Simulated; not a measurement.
# HfAs3: one candidate structure

Where does HfAs3 go from the start given, A15 type (Pm-3n, No. 223)?

Computed with an electronic-structure code (DFT r2SCAN, scalar-relativistic, plane waves, PAW, unless a step's input says otherwise).

## (1) The system as given

Symmetry: Pm-3n, No. 223, cubic system. Conventional cell: a = 5.538 Å, b = 5.538 Å, c = 5.538 Å, α = 90.00°, β = 90.00°, γ = 90.00°. Around Hf (site symmetry m-3) lie 12 As at 3.10 Å. As (site symmetry -4m2) is surrounded by 2 As at 2.77 Å and 4 Hf at 3.10 Å.

Structure file:

```xyz
8
Lattice="5.5385 0.0000 0.0000 0.0000 5.5385 0.0000 0.0000 0.0000 5.5385" Properties=species:S:1:pos:R:3 pbc="T T T"
Hf    0.0000    0.0000    0.0000
Hf    2.7692    2.7692    2.7692
As    0.0000    2.7692    1.3846
As    0.0000    2.7692    4.1538
As    1.3846    0.0000    2.7692
As    4.1538    0.0000    2.7692
As    2.7692    4.1538    0.0000
As    2.7692    1.3846    0.0000
```

## (2) A first look at the start

The input, input.yaml:

```yaml
crystal:
  lattice:
    - [5.5384600336, 0.0, 0.0]
    - [0.0, 5.5384600336, 0.0]
    - [0.0, 0.0, 5.5384600336]
  atoms:
    - { symbol: Hf, position: [0.0, 0.0, 0.0] }
    - { symbol: Hf, position: [0.5, 0.5, 0.5] }
    - { symbol: As, position: [0.0, 0.5, 0.25] }
    - { symbol: As, position: [0.0, 0.5, 0.75] }
    - { symbol: As, position: [0.25, 0.0, 0.5] }
    - { symbol: As, position: [0.75, 0.0, 0.5] }
    - { symbol: As, position: [0.5, 0.75, 0.0] }
    - { symbol: As, position: [0.5, 0.25, 0.0] }
basis:
  ecutwfc: 500
kpoints:
  mp_grid: { grid: [4, 4, 4] }
hamiltonian:
  xc: r2scan
scf:
  occupations: { method: gaussian, width: 0.1 }
  lower_state_search: "off"
output:
  forces: true
  stress: true
  eigenvalues: true
```

Run with:

```console
$ dft run input.yaml --threads 1 --pin off --max-ram 2560MiB --backend cpu --events-out ev --progress --plain --runs-dir out
```

Log, cut to the lines that bear on the results:

```text
Warning: RAYON_NUM_THREADS=1 ignored (pool sized by the plan → 1); use --threads N
[...]
Pseudopotentials: kind: paw
Pseudopotential: Hf, paw, valence charge 26, recommended cutoff 500 eV (meta_gga), Hf.paw
Pseudopotential: As, paw, valence charge 15, recommended cutoff 500 eV (meta_gga), As.paw
Functional definition: r2SCAN
[...]
Crystal: 8 atoms, lattice volume = 169.890 Å³
Basis set: ecut = 500 eV, 4337 PW (Γ), exchange–correlation on 180×180×180 points (64 copies of the dense FFT grid, shifted against one another)
Bands: 86, of which v1, the nominal top of the filled ones, is band 71 counted from 1 (70 counted from 0)
Symmetry: 48 space group operations
[...]
Entropy (-TS):   -0.039717 eV (-4.965 meV/atom)
Fermi energy:    13.105325 eV
[...]
--- Forces (eV/Å), atoms counted from 1 ---
  atom   1  Hf     0.00000000    -0.00000000    -0.00000000
  atom   2  Hf     0.00000000    -0.00000000    -0.00000000
  atom   3  As     0.00000000     0.00000000     0.00000000
  atom   4  As     0.00000000     0.00000000     0.00000000
  atom   5  As     0.00000000    -0.00000000     0.00000000
  atom   6  As     0.00000000     0.00000000     0.00000000
  atom   7  As     0.00000000    -0.00000000     0.00000000
  atom   8  As    -0.00000000    -0.00000000     0.00000000
[...]
--- Stress (GPa, compression-positive) ---
      -10.845731       0.000000       0.000000
        0.000000     -10.845731       0.000000
        0.000000       0.000000     -10.845731
  P = ⅓ Tr σ = -10.8457 GPa (-108.457 kbar)
--- Band table (eV; the first three rows and the last of 10) ---
[...]
```

It took 6.8 s on 1 thread of AMD EPYC 9B45 (Zen 5), shared host; peak memory 0.96 GiB.

Read-out: pressure -10.8 GPa, largest force 0.00 eV/Å, gap on this mesh none (metal). Stress or forces are large, so a loose relaxation on a coarse mesh comes first.

(Part 1 of 4 ends here.)
